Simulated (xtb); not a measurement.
# C2H4ClNSi (SMILES C[SiH](Cl)C#N) at GFN1-xTB

Aim: the vertical electron affinity of C2H4ClNSi at GFN1-xTB, from 2 runs. 

Program for the calculation: xtb 6.7.1.

8 further runs of the same task are left out: 3 that didn't finish, 5 set aside as unsound or not needed.

### 1 The molecule

C2H4ClNSi: 9 atoms, total charge 0, spin state singlet. As SMILES, `C[SiH](Cl)C#N`. The shape was relaxed beforehand at GFN2-xTB.

Bond lengths: C1–Si2 1.895 Å, Si2–Cl3 2.019 Å, Si2–C4 1.873 Å, C4–N5 1.145 Å, C1–H6 1.086 Å, C1–H7 1.088 Å, C1–H8 1.087 Å, Si2–H9 1.461 Å. Some angles: C1–Si2–Cl3 111.2°, C1–Si2–C4 107.0°, Cl3–Si2–C4 107.3°, Si2–C4–N5 179.4°, C1–Si2–H9 114.0°, Cl3–Si2–H9 110.5°, C4–Si2–H9 106.5°, Si2–C1–H6 111.3°, Si2–C1–H7 111.4°, Si2–C1–H8 111.1°.

### 2 Energy and forces at GFN1-xTB

xcontrol

```
$chrg 0
$spin 0
$end
```

geom.xyz

```xyz
9

C     -1.07247000    -0.62315000     0.28433000
Si     0.60164000    -0.13690000    -0.45964000
Cl     2.08655000    -1.29496000     0.26877000
C      0.95263000     1.62193000     0.08053000
N      1.15583000     2.69909000     0.41075000
H     -1.86617000     0.02926000    -0.06820000
H     -1.05585000    -0.56348000     1.37053000
H     -1.33841000    -1.64219000     0.01615000
H      0.62475000    -0.13580000    -1.92031000
```

Started as:

```bash
xtb --input xcontrol --json --grad --gfn 1 -- geom.xyz > run.log 2> xtb.err
```

What it wrote, shortened:

```text
* xtb version 6.7.1
[...]
          :  # basis functions                  40          :
[...]
          :  # electrons                        28          :
[...]
          :  Hamiltonian                  GFN1-xTB          :
[...]
          :  net charge                          0          :
          :  unpaired electrons                  0          :
[...]
   *** convergence criteria satisfied after 10 iterations ***
[...]
         ::                     SUMMARY                     ::
         :::::::::::::::::::::::::::::::::::::::::::::::::::::
         :: total energy             -15.722385473593 Eh    ::
         :: gradient norm              0.048602769056 Eh/a0 ::
         :: HOMO-LUMO gap              5.044272949344 eV    ::
         ::.................................................::
         :: SCC energy               -15.916889703106 Eh    ::
         :: -> electrostatic           0.012152491395 Eh    ::
         :: repulsion energy           0.198059028957 Eh    ::
         :: dispersion energy         -0.003554799445 Eh    ::
         :: halogen bond corr.         0.000000000000 Eh    ::
         :: add. restraining           0.000000000000 Eh    ::
         :: total charge              -0.000000000000 e     ::
         :::::::::::::::::::::::::::::::::::::::::::::::::::::
[...]
        14        2.0000           -0.4500200             -12.2457 (HOMO)
        15                         -0.2646464              -7.2014 (LUMO)
[...]
     #   Z sym  total        # sym  WBO       # sym  WBO       # sym  WBO
 ---------------------------------------------------------------------------
     1   6      3.958 --     2      1.051     6      0.945     8      0.939
                             7      0.937
     2  14      4.656 --     3      1.435     1      1.051     4      0.978
                             9      0.920     5      0.127
     3  17      1.521 --     2      1.435
     4   6      3.879 --     5      2.834     2      0.978
     5   7      3.001 --     4      2.834     2      0.127
     6   1      0.998 --     1      0.945
     7   1      0.998 --     1      0.937
     8   1      0.998 --     1      0.939
     9   1      0.993 --     2      0.920
 ---------------------------------------------------------------------------
[...]
          | TOTAL ENERGY              -15.722385473593 Eh   |
          | GRADIENT NORM               0.048602769056 Eh/α |
          | HOMO-LUMO GAP               5.044272949344 eV   |
           -------------------------------------------------
[...]
```

Standard error:

```text
normal termination of xtb
```

Wall time 0.034 s (1 thread of Arm Neoverse N1, shared host).

### 3 The doublet anion: the energy at GFN1-xTB

.CHRG

```
-1
```

.UHF

```
1
```

input.inp

```
$scc
   guess=sad
$end
```

input.xyz

```xyz
9

C     -1.07247    -0.62315     0.28433
Si     0.60164    -0.13690    -0.45964
Cl     2.08655    -1.29496     0.26877
C      0.95263     1.62193     0.08053
N      1.15583     2.69909     0.41075
H     -1.86617     0.02926    -0.06820
H     -1.05585    -0.56348     1.37053
H     -1.33841    -1.64219     0.01615
H      0.62475    -0.13580    -1.92031
```

Started as:

```bash
xtb input.xyz --input input.inp --scc --molden --gfn 1 > out.txt
```

What it wrote, shortened:

```text
* xtb version 6.7.1
[...]
          :  # basis functions                  40          :
[...]
          :  # electrons                        29          :
[...]
          :  Hamiltonian                  GFN1-xTB          :
[...]
          :  net charge                         -1          :
          :  unpaired electrons                  1          :
[...]
   *** convergence criteria satisfied after 11 iterations ***
[...]
         ::                     SUMMARY                     ::
         :::::::::::::::::::::::::::::::::::::::::::::::::::::
         :: total energy             -15.869379696935 Eh    ::
         :: gradient norm              0.243902395125 Eh/a0 ::
         :: HOMO-LUMO gap              0.077165224881 eV    ::
         ::.................................................::
         :: SCC energy               -16.063883926447 Eh    ::
         :: -> electrostatic           0.120630471313 Eh    ::
         :: repulsion energy           0.198059028957 Eh    ::
         :: dispersion energy         -0.003554799445 Eh    ::
         :: halogen bond corr.         0.000000000000 Eh    ::
         :: add. restraining           0.000000000000 Eh    ::
         :: total charge              -1.000000000000 e     ::
         :::::::::::::::::::::::::::::::::::::::::::::::::::::
[...]
        15        0.8164           -0.0365009              -0.9932 (HOMO)
        16        0.1836           -0.0336651              -0.9161 (LUMO)
[...]
          | TOTAL ENERGY              -15.869379696935 Eh   |
          | GRADIENT NORM               0.243902395125 Eh/α |
          | HOMO-LUMO GAP               0.077165224881 eV   |
           -------------------------------------------------
[...]
```

Standard error:

```text
normal termination of xtb
```

It took 0.034 s on 1 thread of Arm Neoverse N1, shared host.

### 4 Outcome

At GFN1-xTB:

| quantity | value |
| --- | --- |
| singlet C2H4ClNSi: total energy | -15.72239 Eh |
| singlet C2H4ClNSi: dipole moment | 3.65 D |
| singlet C2H4ClNSi: HOMO energy | -12.25 eV |
| singlet C2H4ClNSi: LUMO energy | -7.20 eV |
| singlet C2H4ClNSi: HOMO–LUMO gap | 5.04 eV |
| singlet C2H4ClNSi: dispersion energy | -9.33 kJ/mol |
| singlet C2H4ClNSi: largest force on an atom | 1.660 eV/Å |
| doublet anion: total energy | -15.86938 Eh |
| doublet anion: HOMO energy (partly filled) | -0.99 eV |
| doublet anion: LUMO energy | -0.92 eV |
| doublet anion: dispersion energy | -9.33 kJ/mol |
| vertical electron affinity (to the doublet anion) | 4.000 eV |

**Reading.** At fixed nuclei the extra electron is bound by 4.00 eV (92 kcal/mol). The largest force (singlet C2H4ClNSi) is 1.66 eV/Å: the shape isn't a stationary point for this species at this level. A minimal valence basis can't be trusted even for the sign of an electron affinity. xTB total energies overstate such differences by several eV unless an empirical shift is taken off; none is applied here. Mulliken charges (singlet C2H4ClNSi) run from -0.27 on N5 to +0.29 on Si2.
